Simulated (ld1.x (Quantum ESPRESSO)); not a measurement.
# Iridium: generating and testing a PAW potential, part 2 of 2

Aim: build the potential from the settings below, then test how well it stands in for the atom: other configurations, scattering, ghost states and the plane-wave cutoff that it needs.

ld1.x (Quantum ESPRESSO) 7.5; LDA (PW92), scalar-relativistic. Earlier steps stand in the parts before.

**3. Transferability test**

File Ir.test.in:

```
 &input
   title='Ir', zed=77., rel=1, dft='PW', iswitch=2,
   config='[Xe] 4f14 5d7 6s2 6p0'
 /
 &test
   file_pseudo='Ir.UPF', nconf=10,
   configts(1)='4f14 5s2 5p6 5d7 6s2 6p0',
   configts(2)='4f14 5s2 5p6 5d7 6s1 6p0',
   configts(3)='4f14 5s2 5p6 5d7 6s0 6p0',
   configts(4)='4f14 5s2 5p6 5d6 6s0 6p0',
   configts(5)='4f13 5s2 5p6 5d7 6s2 6p0',
   configts(6)='4f14 5s2 5p5 5d7 6s2 6p0',
   configts(7)='4f13 5s2 5p6 5d8 6s1 6p0',
   configts(8)='4f14 5s2 5p6 5d7 6s1.5 6p0',
   configts(9)='4f14 5s2 5p6 5d7 6s2 6p0', lsdts(9)=1,
   configts(10)='4f14 5s2 5p6 5d7 6s1 6p0', lsdts(10)=1
 /
```

Command:

```console
$ ld1.x < Ir.test.in > Ir.test.out
```

Ir.test.out, the pseudopotential blocks, each with the warnings that came before it:

```text
     ---------------------- Testing the pseudopotential ----------------------

     Ir
     scalar relativistic calculation

     atomic number is 77.00   valence charge is 31.00
     dft =SLA  PW   NOGX NOGC   lsd =0 sic =0 latt =0  beta=0.20 tr2=1.0E-14
     mesh =1277 r(mesh) = 100.10249 xmin = -7.00 dx = 0.01250

     n l     nl             e AE (Ry)        e PS (Ry)    De AE-PS (Ry)
     4 3     4F   1(14.00)       -4.59652       -4.59667        0.00015
     1 0     5S   1( 2.00)       -7.22475       -7.22470       -0.00005
     2 1     5P   1( 6.00)       -4.03688       -4.03690        0.00002
     3 2     5D   1( 7.00)       -0.54062       -0.54064        0.00001
     2 0     6S   1( 2.00)       -0.48393       -0.48388       -0.00005
     3 1     6P   1( 0.00)       -0.09895       -0.09893       -0.00002

     eps = 9.0E-15  iter = 14

     Etot =  -35634.989436 Ry,  -17817.494718 Ha, -484838.730706 eV
     Etotps = -1556.424304 Ry,    -778.212152 Ha,  -21176.231450 eV

     Ekin =    1620.618616 Ry,     810.309308 Ha,   22049.639557 eV
     Encl =   -3401.359313 Ry,   -1700.679657 Ha,  -46277.851015 eV
     Ehrt =     896.333505 Ry,     448.166753 Ha,   12195.238611 eV
     Ecxc =    -672.017112 Ry,    -336.008556 Ha,   -9143.258602 eV
     (Ecc =     -93.781484 Ry,     -46.890742 Ha,   -1275.962086 eV)

     ---------------------- End of pseudopotential test ----------------------

     Warning: n=4, l=3 expected 0 nodes, found 1
     ---------------------- Testing the pseudopotential ----------------------

     Ir
     [...]
     n l     nl             e AE (Ry)        e PS (Ry)    De AE-PS (Ry)
     4 3     4F   1(14.00)       -5.21159       -5.16901       -0.04258  !
     1 0     5S   1( 2.00)       -7.84077       -7.83956       -0.00121
     2 1     5P   1( 6.00)       -4.65431       -4.64261       -0.01170  !
     3 2     5D   1( 7.00)       -1.14547       -1.14002       -0.00546  !
     2 0     6S   1( 1.00)       -1.02228       -1.03278        0.01050  !
     3 1     6P   1( 0.00)       -0.54520       -0.55113        0.00594  !

     eps = 5.9E-15  iter = 23

     Etot =  -35634.241410 Ry,  -17817.120705 Ha, -484828.553300 eV
     Etotps = -1555.671746 Ry,    -777.835873 Ha,  -21165.992383 eV
     dEtot_ae =       0.748026 Ry
     dEtot_ps =       0.752558 Ry,   Delta E=      -0.004532 Ry

     [...]
     ---------------------- End of pseudopotential test ----------------------

     ---------------------- Testing the pseudopotential ----------------------

     Ir
     [...]
     n l     nl             e AE (Ry)        e PS (Ry)    De AE-PS (Ry)
     4 3     4F   1(14.00)       -5.90378       -5.79897       -0.10481  !
     1 0     5S   1( 2.00)       -8.53225       -8.53883        0.00657  !
     2 1     5P   1( 6.00)       -5.34585       -5.32312       -0.02273  !
     3 2     5D   1( 7.00)       -1.81610       -1.80768       -0.00842  !
     2 0     6S   1( 0.00)       -1.60737       -1.64760        0.04023  !
     3 1     6P   1( 0.00)       -1.04789       -1.07839        0.03050  !

     eps = 2.9E-15  iter = 31

     Etot =  -35632.930001 Ry,  -17816.465000 Ha, -484810.710660 eV
     Etotps = -1554.336852 Ry,    -777.168426 Ha,  -21147.830221 eV
     dEtot_ae =       2.059435 Ry
     dEtot_ps =       2.087452 Ry,   Delta E=      -0.028016 Ry

     [...]
     ---------------------- End of pseudopotential test ----------------------

     ---------------------- Testing the pseudopotential ----------------------

     Ir
     [...]
     n l     nl             e AE (Ry)        e PS (Ry)    De AE-PS (Ry)
     4 3     4F   1(14.00)       -6.94102       -6.85106       -0.08996  !
     1 0     5S   1( 2.00)       -9.55217       -9.55179       -0.00038
     2 1     5P   1( 6.00)       -6.34671       -6.32439       -0.02232  !
     3 2     5D   1( 6.00)       -2.73352       -2.72254       -0.01098  !
     2 0     6S   1( 0.00)       -2.33800       -2.37485        0.03685  !
     3 1     6P   1( 0.00)       -1.67657       -1.71228        0.03571  !

     eps = 2.3E-15  iter = 28

     Etot =  -35630.662972 Ry,  -17815.331486 Ha, -484779.866172 eV
     Etotps = -1552.079281 Ry,    -776.039640 Ha,  -21117.114396 eV
     dEtot_ae =       4.326463 Ry
     dEtot_ps =       4.345023 Ry,   Delta E=      -0.018560 Ry

     [...]
     ---------------------- End of pseudopotential test ----------------------
```

6 tests gave no usable energy difference (4f13 5s2 5p6 5d7 6s2 6p0; 4f14 5s2 5p5 5d7 6s2 6p0; 4f13 5s2 5p6 5d8 6s1 6p0; 4f14 5s2 5p6 5d7 6s1.5 6p0); the test run stopped with "negative rho".

Energies count from the reference configuration 4f14 5s2 5p6 5d7 6s2 6p0; the error is all-electron less pseudo. A star marks tests that logged a warning. The frozen-core shift comes from a second all-electron run, not shown, with the core orbitals held at their reference shape; it is that run's ΔE less the relaxed one.

```csv
valence configuration,charge,ΔE all-electron (eV),error AE − PS (meV),frozen-core shift (meV)
4f14 5s2 5p6 5d7 6s1 6p0 *,+1,10.177,-62,+3.4
4f14 5s2 5p6 5d7 6s0 6p0,+2,28.020,-381,+8.8
4f14 5s2 5p6 5d6 6s0 6p0,+3,58.865,-253,+11
```

**4. Does it scatter like the atom?**

Taken from the files of the generation run. The phase is arctan(r·u′/u) with u = r·R, unwrapped, with energies in Ry. A pole is an energy at which the radial function vanishes at the test radius. The pseudo phase is shifted by a multiple of π to meet the all-electron one at the reference energy. Levels narrower than the energy grid can be missing from the poles. Left out: s, where the overlap operator is not positive , so their phases aren't trusted. The last column is the largest difference on the grid between −1 and +1 Ry.

| channel | radius (bohr) | reference (Ry) | poles AE | poles PS | window around the reference with phases within 0.05 rad (Ry) | largest difference near zero (rad) |
| --- | --- | --- | --- | --- | --- | --- |
| p | 2.04 | -0.10 | -3.67 | -3.67 | the whole range | 0.001 |
| d | 2.04 | -0.54 | 0.82 | 0.82 | the whole range | 0.000 |
| f | 2.04 | -4.60 | -4.57 | -4.57 | the whole range | 0.002 |

Phases (rad) along the scan:

| E (Ry) | f AE | f PS | d AE | d PS |
| --- | --- | --- | --- | --- |
| -9.00 | 1.417 | 1.417 | 1.402 | 1.402 |
| -8.52 | 1.413 | 1.413 | 1.397 | 1.397 |
| -8.04 | 1.409 | 1.409 | 1.391 | 1.391 |
| -7.56 | 1.405 | 1.405 | 1.384 | 1.385 |
| -7.08 | 1.400 | 1.400 | 1.377 | 1.378 |
| -6.60 | 1.395 | 1.395 | 1.369 | 1.369 |
| -6.12 | 1.389 | 1.389 | 1.360 | 1.360 |
| -5.64 | 1.382 | 1.382 | 1.349 | 1.350 |
| -5.16 | 1.372 | 1.372 | 1.337 | 1.337 |
| -4.68 | 1.323 | 1.322 | 1.322 | 1.322 |
| -4.20 | -1.770 | -1.770 | 1.303 | 1.303 |
| -3.72 | -1.784 | -1.784 | 1.279 | 1.279 |
| -3.24 | -1.796 | -1.796 | 1.247 | 1.247 |
| -2.76 | -1.809 | -1.809 | 1.201 | 1.201 |
| -2.28 | -1.824 | -1.824 | 1.127 | 1.128 |
| -1.80 | -1.842 | -1.842 | 0.992 | 0.992 |
| -1.32 | -1.863 | -1.863 | 0.662 | 0.662 |
| -0.84 | -1.890 | -1.890 | -0.280 | -0.280 |
| -0.36 | -1.925 | -1.925 | -1.117 | -1.117 |
| 0.12 | -1.971 | -1.971 | -1.403 | -1.403 |
| 0.60 | -2.037 | -2.036 | -1.532 | -1.532 |
| 1.08 | -2.139 | -2.136 | -1.608 | -1.608 |
| 1.56 | -2.312 | -2.305 | -1.664 | -1.664 |
| 2.04 | -2.643 | -2.624 | -1.711 | -1.710 |
| 2.52 | -3.248 | -3.205 | -1.756 | -1.755 |
| 3.00 | -3.879 | -3.836 | -1.804 | -1.803 |
| 3.48 | -4.237 | -4.207 | -1.861 | -1.859 |
| 3.96 | -4.424 | -4.401 | -1.936 | -1.930 |
| 4.44 | -4.535 | -4.515 | -2.043 | -2.031 |
| 4.92 | -4.608 | -4.590 | -2.216 | -2.188 |

**5. Cutoff and ghost test in a Bessel basis**

A separate test, outside the generator: the pseudo-atom's Hamiltonian at the reference potential is diagonalised in spherical Bessel functions j_l(qr) that vanish at 20 bohr, with q² up to the cutoff.

No cutoffs are read. The overlap operator is not positive in s (lowest eigenvalue -0.018), so the test is not defined there. The ghost test is not conclusive.

**6. Results**

What follows sums up all 2 parts.

| quantity | value |
| --- | --- |
| cutoffs | not determined |
| bound ghosts | not determined |
| largest test error (AE − PS) | -381 meV, for 4f14 5s2 5p6 5d7 6s0 6p0 (6 tests unsolved) |
| largest phase difference near zero energy, channels read | 0.002 rad |
| lowest eigenvalue of the overlap (Bessel basis) | -0.018 (s) |

The overlap operator is not positive definite in s, so a plane-wave run would break down once the basis is large enough. The worst unpolarised test, 4f14 5s2 5p6 5d7 6s0 6p0, is off by 381 meV on 28.0 eV; by total energies transferability rates as poor. Freezing the core alone would shift it much less, so the error comes from the pseudisation. The test run broke off, so later configurations gave nothing; the verdict rests on few tests. No cutoffs are read. Ghosts could not be judged. Near zero energy the phases of the channels with partial waves that could be evaluated agree within 0.002 rad. All of this concerns the isolated atom, not yet a solid.

The run behind this took 3.9 s of wall time on one thread of Arm Neoverse V1. The machine was shared, so the time is rough.
